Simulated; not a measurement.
# BaHf3O2: one candidate of a structure search, part 2 of 2

Where does this trial cell of BaHf3O2 go when cell and atoms are let free?

DFT PBE, scalar-relativistic, plane waves, PAW.

## (4) Relaxation on the finer mesh

The end of the coarse run is made exact in the group found at a tolerance of 0.06 Å and reduced to its primitive cell.

File input.yaml:

```yaml
crystal:
  lattice:
    - [5.5294113248, 0.0, 0.0]
    - [-2.7647056624, 4.7886106752, 0.0]
    - [0.0, 0.0, 8.7283525802]
  atoms:
    - { symbol: Ba, position: [0.0, 0.0, 0.5] }
    - { symbol: Hf, position: [0.3333333333, 0.6666666667, 0.5] }
    - { symbol: Hf, position: [0.6666666667, 0.3333333333, 0.5] }
    - { symbol: Hf, position: [0.0, 0.0, 0.0] }
    - { symbol: O, position: [0.0, 0.0, 0.780099993] }
    - { symbol: O, position: [0.0, 0.0, 0.219900007] }
basis:
  ecutwfc: 420
kpoints:
  mp_grid: { grid: [12, 12, 4] }
hamiltonian:
  xc: pbe
scf:
  occupations: { method: gaussian, width: 0.1 }
output:
  forces: true
  stress: true
  eigenvalues: true
relax:
  adjacent_minimum: "off"
  f_tol: 0.01
  max_steps: 80
  cell: { stress_tol: 0.05 }
```

Launch:

```
$ dft run input.yaml --threads 1 --pin off --max-ram 2560MiB --backend cpu --events-out ev --progress --plain --runs-dir out
```

Standard output, cut to the lines that bear on the results:

```text
Warning: RAYON_NUM_THREADS=1 ignored (pool sized by the plan → 1); use --threads N
[...]
Pseudopotentials: kind: paw
Pseudopotential: Ba, paw, valence charge 10, recommended cutoff 420 eV (normal), Ba.paw
Pseudopotential: Hf, paw, valence charge 26, recommended cutoff 420 eV (normal), Hf.paw
Pseudopotential: O, paw, valence charge 6, recommended cutoff 420 eV (normal), O.paw
Functional definition: PBE
[...]
Crystal: 6 atoms, lattice volume = 231.111 Å³
Basis set: ecut = 420 eV, 4553 PW (Γ), exchange–correlation on 80×80×120 points (8 copies of the dense FFT grid, shifted against one another)
Bands: 60, of which v1, the nominal top of the filled ones, is band 50 counted from 1 (49 counted from 0)
Symmetry: 24 space group operations
Space group: P6/mmm (ITA 191), of the structure as read, at distance tolerance 6.1e-5 Å
k-points: 57 of 576
[...]
       -0.000000       0.015881       0.000000
        0.000000       0.000000       0.005790
  P = ⅓ Tr σ = 0.0125 GPa (0.125 kbar)
--- Band table (eV; the first three rows and the last of 57) ---
[...]
--- Relaxed structure (3 steps of the walk, 3 accepted, 1 SCFs on fresh bases) ---
  F+E_penalty+E_count = -54240.95584866 eV   max|allowed force component| = 2.922e-4 eV/Å   (the final SCF, on the basis selected at the relaxed cell)
  cell:  # Å, volume = 233.5391 Å³
    - [5.554793405899172, 0.0, 0.0]
    - [-2.777396702949586, 4.810592202282968, 0.0]
    - [0.0, 0.0, 8.739633381925822]
  atoms:
    - { symbol: Ba, position: [-1.1225667532586308e-36, -1.6757904632195408e-35, 0.5] }
    - { symbol: Hf, position: [0.3333333333333333, 0.6666666666666667, 0.5] }
    - { symbol: Hf, position: [0.6666666666666667, 0.3333333333333333, 0.5] }
    - { symbol: Hf, position: [-3.3447591426725276e-35, -3.3515809264390816e-35, 0.0] }
    - { symbol: O, position: [9.104590872381611e-36, 1.6757904632195408e-35, 0.7803960197435998] }
    - { symbol: O, position: [3.1791660801160834e-36, -6.703161852878164e-36, 0.21960398025640024] }
```

Wall time 3.4 min (1 thread of AMD EPYC 7R43 (Zen 3), shared host); peak memory 0.89 GiB.

The steps of the relaxation:

| step | E - E(step 1) (eV/cell) | largest force component (eV/Å) | pressure (GPa) | volume (Å³) |
| --- | --- | --- | --- | --- |
| 1 | 0.0000 | 0.0330 | 0.20 | 231.11 |
| 2 | 0.0001 | 0.0218 | 0.00 | 233.26 |
| 3 | 0.0001 | 0.0006 | 0.00 | 233.54 |
| 4 | -0.0018 | 0.0003 | 0.01 | 233.54 |

Step 1 is the start. Step 4 repeats the geometry before it on a plane-wave basis chosen anew for that cell, so its energy need not be comparable with the rows above.

|  | before | after | change |
| --- | --- | --- | --- |
| a (Å) | 5.529 | 5.555 | +0.5 % |
| b (Å) | 5.529 | 5.555 | +0.5 % |
| c (Å) | 8.728 | 8.740 | +0.1 % |
| volume (Å³/atom) | 38.52 | 38.92 | +1.1 % |
| shortest distance (Å) | 1.919 | 1.919 | 0.0 % |
| space group (0.01 Å) | P6/mmm | P6/mmm | same |

The run keeps the 24 symmetry operations of the start, so it could not have lowered the symmetry.

## (5) Changing settings: dispersion d3bjatm

File input.yaml:

```yaml
crystal:
  lattice:
    - [5.5547934059, 0.0, 0.0]
    - [-2.7773967029, 4.8105922023, 0.0]
    - [0.0, 0.0, 8.7396333819]
  atoms:
    - { symbol: Ba, position: [0.0, 0.0, 0.5] }
    - { symbol: Hf, position: [0.3333333333, 0.6666666667, 0.5] }
    - { symbol: Hf, position: [0.6666666667, 0.3333333333, 0.5] }
    - { symbol: Hf, position: [0.0, 0.0, 0.0] }
    - { symbol: O, position: [0.0, 0.0, 0.7803960197] }
    - { symbol: O, position: [0.0, 0.0, 0.2196039803] }
basis:
  ecutwfc: 420
kpoints:
  mp_grid: { grid: [12, 12, 4] }
hamiltonian:
  xc: pbe
  dispersion: d3bjatm
scf:
  occupations: { method: gaussian, width: 0.1 }
output:
  forces: true
  eigenvalues: true
  stress: true
```

Launch:

```
$ dft run input.yaml --threads 1 --pin off --max-ram 2560MiB --backend cpu --events-out ev --progress --plain --runs-dir out
```

Standard output, cut to the lines that bear on the results:

```text
Warning: RAYON_NUM_THREADS=1 ignored (pool sized by the plan → 1); use --threads N
[...]
Pseudopotentials: kind: paw
Pseudopotential: Ba, paw, valence charge 10, recommended cutoff 420 eV (normal), Ba.paw
Pseudopotential: Hf, paw, valence charge 26, recommended cutoff 420 eV (normal), Hf.paw
Pseudopotential: O, paw, valence charge 6, recommended cutoff 420 eV (normal), O.paw
Functional definition: PBE
[...]
Crystal: 6 atoms, lattice volume = 233.539 Å³
Basis set: ecut = 420 eV, 4613 PW (Γ), exchange–correlation on 80×80×120 points (8 copies of the dense FFT grid, shifted against one another)
Bands: 60, of which v1, the nominal top of the filled ones, is band 50 counted from 1 (49 counted from 0)
Symmetry: 24 space group operations
Space group: P6/mmm (ITA 191), of the structure as read, at distance tolerance 6.2e-5 Å
k-points: 57 of 576
[...]
SCF iter   1: F=—  HF=-54242.347978 eV  |F-HF|=—  |Δ(HF+E_count)|=         —  Δρ=1.29e-2  dr2=3.17e0  ethr=1.77e-3  ⟨swp⟩=6.1  Hψ=12235  notcnv=0
[...]
WARN: dispersion: an atom stands within reach of a switch of its C6 between two reference coordination numbers of its element: through that C6 alone, e_disp changes by 0.025 eV or more while the distances to its neighbours run over a stretch of 0.05 Å that contains this geometry (sites [...]
SCF converged after 12 iterations
Free energy (F): -54241.946316 eV
[...]
E sigma→0 (E₀):  -54241.918261 eV
Entropy (-TS):   -0.056110 eV (-9.352 meV/atom)
Fermi energy:    6.020717 eV
[...]
--- Forces (eV/Å), atoms counted from 1 ---
  atom   1  Ba     0.00000000     0.00000000     0.00000000
  atom   2  Hf    -0.00000000     0.00000000    -0.00000000
  atom   3  Hf     0.00000000    -0.00000000     0.00000000
  atom   4  Hf    -0.00000000     0.00000000     0.00000000
  atom   5  O      0.00000000     0.00000000    -0.02200457
  atom   6  O      0.00000000    -0.00000000     0.02200457
[...]
--- Stress (GPa, compression-positive) ---
       -0.677764      -0.000000      -0.000000
        0.000000      -0.677764       0.000000
       -0.000000       0.000000       0.311955
  P = ⅓ Tr σ = -0.3479 GPa (-3.479 kbar)
--- Band table (eV; the first three rows and the last of 57) ---
[...]
```

Run time: 84 s. Hardware: 1 thread of AMD EPYC 7R43 (Zen 3), shared host; peak memory 0.88 GiB.

| run | ending | energy change | pressure (GPa) | gap (eV) | force (eV/Å) | cycles | time |
| --- | --- | --- | --- | --- | --- | --- | --- |
| step 4 | converged | 0 | 0.0 | 0.00 | 0.00 | - | 3.4 min |
| variant | converged | -165.1 meV/atom (offset of the dispersion model) | -0.3 | 0.00 | 0.02 | 12 | 84 s |

Changing the dispersion term moves the energy by -165.1 meV/atom, and the pressure goes from 0.0 to -0.3 GPa and the largest force goes from 0.00 to 0.02 eV/Å. The dispersion term adds attraction between atoms and pulls the pressure down.

## (6) Outcome

What follows sums up all 2 parts. Changes of volume or cell count from the first structure of part 1.

| quantity | value |
| --- | --- |
| symmetry at the end (tolerance 0.05 Å) | space group P6/mmm (No. 191) |
| conventional cell | a = 5.555 Å, b = 5.555 Å, c = 8.740 Å, α = 90.00°, β = 90.00°, γ = 120.00° |
| volume | 38.92 Å³/atom |
| energy over the elements (uncorrected; H, N, O, F and Cl as molecules) | +0.44 eV/atom |
| gap on the mesh | none (metal) |

The space group P6/mmm (No. 191) is kept, and the volume per atom grows by 80.6 % from the first guess. The formation energy is positive, so the separate elements lie lower. No finished test with a distortion of lower symmetry is shown, so the end may be a saddle point. The runs treat Hf without spin-orbit coupling. Where forces pass 15 eV/Å atoms stand far too close, the PAW spheres overlap strongly and those numbers are rough.
